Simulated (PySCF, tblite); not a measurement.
**C4H12BFSi2: geometry, infrared bands and NMR shifts**

What infrared bands and NMR shifts should C4H12BFSi2 (`F[SiH2]BCC1C[SiH2]C1`) show?

Computed with tblite 0.8.0 and PySCF 2.14.0, with density-fitted response routines of our own, on a single molecule in the gas phase. Atoms are numbered from 0 throughout.

**1. The starting structure**

20 atoms, charge 0, multiplicity 1; geometry from: force field or distance geometry start.

Bonds of the start (Å): F0–Si1 1.69, Si1–B2 1.93, B2–C3 1.59, C3–C4 1.49, C4–C5 1.50, C5–Si6 1.88, Si6–C7 1.87, C7–C4 1.51, Si1–H8 1.48, Si1–H9 1.50, B2–H10 1.21, C3–H11 1.10, C3–H12 1.13, C4–H13 1.11, C5–H14 1.11, C5–H15 1.11, Si6–H16 1.46, Si6–H17 1.45, C7–H18 1.10, C7–H19 1.10.

**2. Geometry optimisation with GFN2-xTB**

What the job is given:

```
{"job": {"kind": "relax", "xc": "GFN2-xTB", "basis": "xTB"}, "charge": 0, "multiplicity": 1}
F      4.199000     0.125900    -1.078700
Si     2.875400    -0.751500    -0.486200
B      1.211400    -0.264900    -1.337300
C      0.490600     1.053500    -0.809700
C     -0.766300     0.804700    -0.041700
C     -0.685500    -0.045800     1.195700
Si    -2.546400    -0.239600     0.987500
C     -1.630000    -0.280800    -0.637800
H      3.181300    -2.174600    -0.751900
H      2.779500    -0.607500     0.999400
H      1.143500    -0.393400    -2.534500
H      0.277400     1.727600    -1.646100
H      1.179600     1.609200    -0.103400
H     -1.410100     1.684800     0.142800
H     -0.177300    -1.018700     1.053800
H     -0.388700     0.459800     2.134000
H     -3.262700     1.000600     1.289600
H     -3.111300    -1.490000     1.460700
H     -1.079700    -1.219000    -0.777700
H     -2.284900     0.030200    -1.471200
```

Command:

```
$ OMP_NUM_THREADS=1 python probes_run.py task.json out
```

The driver reads the jobs from task.json and runs them one after another.

Log:

```text
step      E/eV     max force
  0    -654.74965    3.351
  1    -655.16047    1.707
  2    -655.47110    1.360
  3    -655.76543    1.163
  4    -655.87073    0.581
  5    -655.92175    0.419
  6    -655.96044    0.460
  7    -655.99907    0.523
  8    -656.02620    0.361
  9    -656.04637    0.372
 10    -656.06343    0.334
 11    -656.08075    0.373
 12    -656.09565    0.292
 13    -656.10685    0.230
 14    -656.11565    0.222
 15    -656.12502    0.320
 16    -656.13653    0.364
 17    -656.14933    0.283
 18    -656.16228    0.268
 19    -656.17403    0.285
 20    -656.18464    0.280
 21    -656.19591    0.249
 22    -656.20951    0.295
 23    -656.22578    0.341
 24    -656.24268    0.311
 25    -656.25565    0.269
 26    -656.26450    0.194
 27    -656.27215    0.203
 28    -656.27904    0.211
 29    -656.28527    0.214
 30    -656.29086    0.198
 31    -656.29573    0.190
 32    -656.30015    0.142
 33    -656.30414    0.130
 34    -656.30657    0.222
 35    -656.31128    0.257
 36    -656.31560    0.184
 37    -656.32117    0.146
 38    -656.32353    0.115
 39    -656.32621    0.168
 40    -656.32868    0.163
 41    -656.33186    0.134
 42    -656.33438    0.100
 43    -656.33611    0.084
 44    -656.33731    0.105
 45    -656.33865    0.094
 46    -656.34063    0.104
 47    -656.34218    0.082
 48    -656.34311    0.067
 49    -656.34382    0.056
 50    -656.34476    0.071
 51    -656.34633    0.104
 52    -656.34845    0.118
 53    -656.35041    0.104
 54    -656.35181    0.075
 55    -656.35286    0.066
 56    -656.35372    0.109
 57    -656.35475    0.097
 58    -656.35610    0.076
 59    -656.35783    0.091
 60    -656.35901    0.083
 61    -656.36083    0.098
 62    -656.36273    0.130
 63    -656.36191    0.317
 64    -656.36654    0.133
 65    -656.36857    0.117
 66    -656.37292    0.238
 67    -656.37570    0.116
 68    -656.37802    0.118
 69    -656.38370    0.207
 70    -656.38696    0.118
 71    -656.38857    0.127
 72    -656.39067    0.094
 73    -656.39242    0.079
 74    -656.39384    0.074
 75    -656.39444    0.070
 76    -656.39545    0.090
 77    -656.39681    0.082
 78    -656.39769    0.064
 79    -656.39840    0.053
 80    -656.39882    0.039
 81    -656.39912    0.043
 82    -656.39937    0.037
 83    -656.39963    0.033
 84    -656.39994    0.041
 85    -656.40029    0.041
 86    -656.40066    0.049
 87    -656.40100    0.040
 88    -656.40129    0.034
 89    -656.40155    0.036
 90    -656.40177    0.037
 91    -656.40196    0.035
 92    -656.40216    0.034
 93    -656.40240    0.035
 94    -656.40273    0.046
 95    -656.40312    0.052
 96    -656.40350    0.050
 97    -656.40384    0.053
 98    -656.40419    0.047
 99    -656.40460    0.049
100    -656.40505    0.051
101    -656.40545    0.039
102    -656.40576    0.040
103    -656.40605    0.039
104    -656.40642    0.043
105    -656.40701    0.061
106    -656.40797    0.081
107    -656.40931    0.102
108    -656.41088    0.119
109    -656.41223    0.098
110    -656.41391    0.090
111    -656.41547    0.099
112    -656.41841    0.124
113    -656.42009    0.084
114    -656.42192    0.125
115    -656.42306    0.066
116    -656.42400    0.053
117    -656.42564    0.075
118    -656.42655    0.075
119    -656.42784    0.088
120    -656.42903    0.085
121    -656.43000    0.116
122    -656.43126    0.078
123    -656.43236    0.063
124    -656.43348    0.072
125    -656.43421    0.075
126    -656.43504    0.081
127    -656.43619    0.082
128    -656.43766    0.094
129    -656.43946    0.087
130    -656.44177    0.106
131    -656.44293    0.119
132    -656.44390    0.110
133    -656.44565    0.088
134    -656.44740    0.079
135    -656.44867    0.076
136    -656.44986    0.083
137    -656.45091    0.089
138    -656.45177    0.068
139    -656.45257    0.049
140    -656.45315    0.042
141    -656.45355    0.051
142    -656.45383    0.042
143    -656.45428    0.043
144    -656.45484    0.048
145    -656.45531    0.044
146    -656.45570    0.048
147    -656.45597    0.034
148    -656.45626    0.034
149    -656.45662    0.042
150    -656.45697    0.053
151    -656.45725    0.044
152    -656.45749    0.044
153    -656.45775    0.033
154    -656.45793    0.030
155    -656.45810    0.020
156    -656.45818    0.017
157    -656.45825    0.017
158    -656.45832    0.019
159    -656.45843    0.020
160    -656.45855    0.018
161    -656.45865    0.019
162    -656.45872    0.017
163    -656.45880    0.024
164    -656.45892    0.032
165    -656.45910    0.035
166    -656.45933    0.038
167    -656.45964    0.040
168    -656.46006    0.057
169    -656.46061    0.057
170    -656.46118    0.055
171    -656.46164    0.047
172    -656.46199    0.057
173    -656.46239    0.043
174    -656.46303    0.041
175    -656.46381    0.062
176    -656.46482    0.100
177    -656.46559    0.091
178    -656.46529    0.107
179    -656.46668    0.039
180    -656.46694    0.041
181    -656.46725    0.047
182    -656.46746    0.035
183    -656.46764    0.037
184    -656.46781    0.038
185    -656.46803    0.037
186    -656.46828    0.037
187    -656.46868    0.048
188    -656.46922    0.053
189    -656.46981    0.055
190    -656.47036    0.051
191    -656.47086    0.056
192    -656.47132    0.051
193    -656.47168    0.091
194    -656.47230    0.072
195    -656.47285    0.052
196    -656.47352    0.044
197    -656.47418    0.093
198    -656.47480    0.044
199    -656.47543    0.052
200    -656.47568    0.038
201    -656.47602    0.039
202    -656.47654    0.038
203    -656.47678    0.027
204    -656.47694    0.025
205    -656.47706    0.021
206    -656.47716    0.019
207    -656.47725    0.018
208    -656.47736    0.028
209    -656.47749    0.031
210    -656.47763    0.028
211    -656.47780    0.027
212    -656.47797    0.034
213    -656.47821    0.031
214    -656.47841    0.031
215    -656.47854    0.019
216    -656.47860    0.020
217    -656.47866    0.017
218    -656.47873    0.020
219    -656.47881    0.017
220    -656.47887    0.015
221    -656.47891    0.012
222    -656.47893    0.013
223    -656.47895    0.012
224    -656.47897    0.008
```

Hardware: 1 thread of Intel Xeon at 2.50GHz, shared host.

Step by step: (not every step is listed)

```csv
step,energy from step 0 (eV),largest force (eV/Å)
0,0.0000,3.3515
1,-0.4108,1.7065
2,-0.7215,1.3597
3,-1.0158,1.1629
4,-1.1211,0.5808
5,-1.1721,0.4193
6,-1.2108,0.4595
7,-1.2494,0.5233
8,-1.2766,0.3615
29,-1.5356,0.2140
50,-1.5951,0.0714
71,-1.6389,0.1274
92,-1.6525,0.0339
113,-1.6704,0.0841
134,-1.6978,0.0788
155,-1.7084,0.0197
176,-1.7152,0.0997
197,-1.7245,0.0926
218,-1.7291,0.0200
219,-1.7292,0.0170
220,-1.7292,0.0147
221,-1.7293,0.0117
222,-1.7293,0.0127
223,-1.7293,0.0120
224,-1.7293,0.0079
```

Close pairs (by a distance rule), those that changed most:

```csv
bond,before (Å),after (Å),change (Å)
F0–Si1,1.695,1.629,-0.066
C4–C5,1.504,1.548,+0.044
Si6–C7,1.866,1.909,+0.042
C4–C7,1.510,1.547,+0.037
C3–H12,1.132,1.097,-0.035
C3–C4,1.494,1.529,+0.035
B2–H10,1.206,1.174,-0.032
Si1–H9,1.496,1.468,-0.028
```

The end geometry stands in the next job.

**3. Vibrational analysis with GFN2-xTB**

What the job is given:

```
{"job": {"kind": "ir", "xc": "GFN2-xTB", "basis": "xTB"}, "charge": 0, "multiplicity": 1}
F      3.861689     0.433417    -1.150769
Si     3.149366    -0.990521    -0.806060
B      1.246912    -0.703594    -0.459641
C      0.666733     0.754255    -0.540107
C     -0.773232     0.990621    -0.084779
C     -1.060662     0.507887     1.357595
Si    -2.594089    -0.467219     0.774900
C     -1.834504     0.170476    -0.855862
H      3.524755    -1.791471    -1.977293
H      3.974407    -1.459728     0.313858
H      0.541501    -1.605478    -0.199001
H      0.758202     1.084468    -1.584735
H      1.320804     1.445809     0.005690
H     -1.002734     2.056988    -0.169187
H     -0.250548    -0.108838     1.743713
H     -1.212728     1.320196     2.065292
H     -3.889870     0.108293     1.140959
H     -2.588644    -1.914403     0.993385
H     -1.380485    -0.599527    -1.476679
H     -2.462023     0.779050    -1.504012
```

Log:

```text
mode    cm-1     km/mol
  1      22.8      3.12
  2      28.1      0.17
  3      53.0      0.06
  4      89.2      4.20
  5     163.6      0.42
  6     181.5      0.47
  7     283.8     10.88
  8     300.5      9.46
  9     352.3     19.69
 10     432.8     41.00
 11     452.6      0.66
 12     474.4      9.61
 13     507.6     16.00
 14     525.4     23.25
 15     615.5     48.08
 16     617.6    138.42
 17     666.5     91.91
 18     690.6     18.36
 19     726.4     85.43
 20     739.6     23.69
 21     769.6    196.65
 22     779.9     90.17
 23     783.4    155.62
 24     794.1    280.60
 25     809.4    277.23
 26     819.4     54.43
 27     873.3     26.03
 28     959.9     24.52
 29    1014.2     13.94
 30    1030.9      2.08
 31    1045.5      2.85
 32    1121.2      2.80
 33    1125.9     20.84
 34    1159.1      1.60
 35    1195.8      0.19
 36    1206.0      7.25
 37    1285.2      7.13
 38    1290.2     14.35
 39    1336.0      8.01
 40    1432.7     19.76
 41    1474.5      3.45
 42    1477.5      0.67
 43    2209.1    457.85
 44    2239.8    211.04
 45    2248.1    511.22
 46    2256.4    208.65
 47    2615.9    104.12
 48    2884.6     22.55
 49    2923.7     26.57
 50    2933.7     51.09
 51    2991.3     17.05
 52    2997.2     94.84
 53    3007.5     47.04
 54    3009.2     10.22
```

The strongest bands and the atoms that carry them (share of the mass-weighted mode):

```csv
cm⁻¹,km/mol,atoms
770,196.7,"H16 42 %, H17 31 %"
783,155.6,"C5 16 %, C3 13 %, H14 11 %"
794,280.6,"Si1 29 %, F0 16 %, B2 12 %"
809,277.2,"H9 46 %, H8 45 %"
2209,457.9,"H9 52 %, H8 44 %"
2240,211.0,"H8 53 %, H9 45 %"
2248,511.2,"H16 66 %, H17 30 %"
2256,208.7,"H17 66 %, H16 31 %"
```

**4. NMR shieldings: PBE0/pcSseg-1**

Settings changed since step 3:

```diff
@@ -1,2 +1,2 @@
-{"job": {"kind": "ir", "xc": "GFN2-xTB", "basis": "xTB"}, "charge": 0, "multiplicity": 1}
+{"job": {"kind": "nmr", "xc": "PBE0", "basis": "pcSseg-1"}, "charge": 0, "multiplicity": 1}
 F      3.861689     0.433417    -1.150769
```

With the program's defaults for keys left out, this is: GIAO PBE0/pcSseg-1 NMR shielding, non-relativistic, gas phase.

Log:

```text
coarse grid: 17208 points
cycle   1  E = -862.5481442447  dE =  6.187e-01  |g| = 6.918e-01  |ddm| = 3.948e+00
cycle   2  E = -862.4447511680  dE =  1.034e-01  |g| = 1.029e+00  |ddm| = 1.681e+00
cycle   3  E = -862.6473261987  dE = -2.026e-01  |g| = 6.269e-02  |ddm| = 1.089e+00
cycle   4  E = -862.6478535698  dE = -5.274e-04  |g| = 3.414e-02  |ddm| = 7.535e-02
cycle   5  E = -862.6480987120  dE = -2.451e-04  |g| = 6.256e-03  |ddm| = 3.478e-02
cycle   6  E = -862.6481079256  dE = -9.214e-06  |g| = 2.202e-03  |ddm| = 1.011e-02
final grid: 155960 points
cycle   7  E = -862.6997559827  dE = -4.773e-05  |g| = 9.777e-03  |ddm| = 4.015e-02
cycle   8  E = -862.6997330555  dE =  2.293e-05  |g| = 1.349e-02  |ddm| = 2.464e-02
cycle   9  E = -862.6997818821  dE = -4.883e-05  |g| = 6.020e-04  |ddm| = 1.462e-02
cycle  10  E = -862.6997819646  dE = -8.247e-08  |g| = 1.921e-04  |ddm| = 8.909e-04
cycle  11  E = -862.6997819736  dE = -9.093e-09  |g| = 6.244e-05  |ddm| = 2.740e-04
cycle  12  E = -862.6997819745  dE = -8.954e-10  |g| = 1.422e-05  |ddm| = 7.265e-05
converged SCF energy = -862.6997819745

GIAO shielding tensors (ppm)
atom      isotropic    diamagn.    paramagn.     s11        s22        s33       span
  0 F      435.995     468.939     -32.943    400.421    452.276    455.289     54.868
  1 Si     344.668     876.297    -531.629    229.580    335.579    468.845    239.265
  2 B      -16.222     199.474    -215.696   -121.313    -60.055    132.702    254.015
  3 C      130.728     251.181    -120.454     82.198    139.914    170.071     87.873
  4 C      152.260     249.422     -97.162    138.729    154.846    163.206     24.476
  5 C      165.119     252.342     -87.224    139.588    156.082    199.686     60.098
  6 Si     395.418     880.187    -484.768    350.223    408.151    427.882     77.659
  7 C      167.964     252.869     -84.905    145.059    159.558    199.275     54.216
  8 H       25.950      26.680      -0.730     22.417     25.147     30.285      7.868
  9 H       25.958      26.905      -0.947     22.531     25.125     30.218      7.687
 10 H       21.000      31.925     -10.925      7.577     27.270     28.155     20.578
 11 H       29.511      31.770      -2.259     23.416     29.645     35.473     12.057
 12 H       28.478      32.320      -3.842     22.786     28.084     34.564     11.778
 13 H       28.670      33.406      -4.736     25.192     27.817     33.001      7.809
 14 H       31.009      32.596      -1.588     28.070     29.556     35.400      7.330
 15 H       29.844      31.159      -1.315     26.539     27.086     35.907      9.368
 16 H       26.931      29.188      -2.257     24.181     24.841     31.771      7.590
 17 H       26.863      28.921      -2.059     23.969     24.808     31.811      7.842
 18 H       30.571      32.180      -1.609     27.915     28.793     35.005      7.090
 19 H       29.909      30.829      -0.920     26.416     27.143     36.169      9.753
```

It took 2.4 min on 1 thread of Intel Xeon at 2.50GHz, shared host; peak memory 0.93 GiB.

The references, computed at this level on geometries of the same kind, shield at (ppm): ¹H TMS 31.72, ¹³C TMS 186.9, ²⁹Si TMS 349.2, ¹⁹F CFCl3 170.9, ¹¹B BF3·OEt2 100.1. Their shielding less the atom's gives the shift. The references are single molecules in the gas phase, so shifts against H2O, NH3, PH3, H3PO4 or CFCl3 are not on the usual liquid scales and can be off by tens of ppm. Atoms listed in one row are averaged.

```csv
atoms,environment,σ (ppm),δ (ppm),δ scaled to CDCl3
C3,sp3 CH2 bonded to B,130.7,56.2,52.9
C4,sp3 CH in a ring,152.3,34.7,31.9
"C5, C7",sp3 CH2 bonded to Si,166.5,20.4,18.0
H10,"hydrogen on a boron bonded to C, Si",21.00,10.72,–
"H8, H9","hydrogen on a silicon bonded to B, F",25.95,5.76,–
H17,"hydrogen on a silicon bonded to 2 C, in a 4-membered ring",26.86,4.85,–
H16,"hydrogen on a silicon bonded to 2 C, in a 4-membered ring",26.93,4.79,–
H13,hydrogen on an sp3 CH in a ring,28.67,3.05,2.98
"H11, H12",hydrogen on an sp3 CH2 bonded to B,28.99,2.72,2.67
"H15, H19",hydrogen on an sp3 CH2 bonded to Si,29.88,1.84,1.84
"H14, H18",hydrogen on an sp3 CH2 bonded to Si,30.79,0.93,0.98
F0,fluorine bonded to Si,436.0,-265.0,–
Si1,"silicon bonded to B, F, 2 H",344.7,4.5,–
Si6,"silicon bonded to 2 C, 2 H, in a 4-membered ring",395.4,-46.3,–
B2,"boron bonded to C, Si, H",-16.2,116.3,–
```

The scaled column applies a straight-line fit of computed shieldings to shifts measured in CDCl3, and one for carbons that bear F (root-mean-square error 0.16 ppm for H, 1.9 ppm for C).

The run also stored atomic charges by several schemes (e):

```csv
atoms,Mulliken,IAO,Hirshfeld,ESP fit
F0,-0.45,-0.56,-0.22,-0.30
Si1,0.83,0.94,0.35,0.40
B2,-0.15,-0.12,0.10,0.37
C3,-0.38,-0.38,-0.13,-0.60
C4,-0.26,-0.09,-0.02,0.50
"C5, C7",-0.45,-0.55,-0.17,-0.49
Si6,0.63,0.74,0.35,0.47
```

Mayer bond orders: F0–Si1 0.89, Si1–B2 0.96, B2–C3 1.02, C3–C4 1.04, C4–C5 0.97, C5–Si6 0.94, Si6–C7 0.94, C7–C4 0.97.

Ring of atoms C4, C5, Si6, C7: NICS(0) 2.1, NICS(1) 0.3, NICS(1)zz 5.8 ppm (means of both faces).

The fields below are evaluated on a grid from the run's orbitals.

Frontier orbitals at PBE0/pcSseg-1, with the share of their density that lies nearest to each atom:

```csv
orbital,energy (eV),lies on
HOMO,-7.93,"C4, C5, C7 about 14 % each; Si6 11 %; H16, H17 about 7 % each"
LUMO,-2.31,B2 54 %; H10 11 %; Si1 6 %
```

ELF in a plane through or near 8 of the atoms.

Ten even steps from '0' (0.00) to '9' (1.00):
```
0000000000000000000000000000
0000000000000000000000000000
0000000000000000002200000000
0000000000000000399981000000
0000000000012100699992000000
0000000000289900599992000000
0000012111499910289982210000
0000243037699910121319996000
0000331719247500122819999100
0000112719266401132049999100
0000255237588655643238995000
0001578511361382651002550000
0001688610265564740000000000
0000245300267417982000000000
0000011000134107983000000000
0000000000000002751000000000
0000000000000000000000000000
0000000000000000000000000000
0000000000000000000000000000
0000000000000000000000000000
```
The map spans 13.4 Å across and 9.9 Å up, centred on the molecule. Atoms in the plane (x, y in Å): Si1 (-3.3, 0.5), B2 (-1.4, 0.5), C3 (-0.6, -0.9), C4 (0.9, -0.9), Si6 (2.6, 0.9), H10 (-0.8, 1.4), H16 (4.0, 0.6), H17 (2.5, 2.3).

On the surface of density 0.002 e/bohr³ the electrostatic potential runs from -1.30 V near F0 to 1.66 V near B2.

**5. Summary of results**

| quantity | value |
| --- | --- |
| strongest single infrared mode (GFN2-xTB) | 2248 cm⁻¹, 511 km/mol |
| zero-point energy (GFN2-xTB) | 91.5 kcal/mol |
| ¹³C shifts against TMS (PBE0/pcSseg-1, means over atoms taken as alike) | 56.2, 34.7, 20.4 ppm |
| ¹H shifts against TMS (PBE0/pcSseg-1, means over atoms taken as alike) | 10.72, 5.76, 4.85, 4.79, 3.05, 2.72, 1.84, 0.93 ppm |
| ¹⁹F shifts against CFCl3 (PBE0/pcSseg-1) | -265.0 ppm |
| ²⁹Si shifts against TMS (PBE0/pcSseg-1) | 4.5, -46.3 ppm |
| ¹¹B shifts against BF3·OEt2 (PBE0/pcSseg-1) | 116.3 ppm |
| surface potential, least and greatest | -1.30 V and 1.66 V |

Relaxing lowered the energy by 1.729 eV in 224 steps; the close pair that moved most is F0–Si1, from 1.695 to 1.629 Å. No mode is imaginary among the 54: a minimum at this level. The strongest single mode, at 2248 cm⁻¹, moves mainly H16. Unscaled tight-binding wavenumbers are off by several per cent, some by more. Its intensities can rank the bands wrongly. At PBE0/pcSseg-1: The widest tensor belongs to B2: span 254 ppm, with a paramagnetic part of -216 ppm. By nearest atom (PBE0/pcSseg-1), the HOMO sits on C4, C5, C7 about 14 % each; Si6 11 % and the LUMO on B2 54 %; H10 11 %.
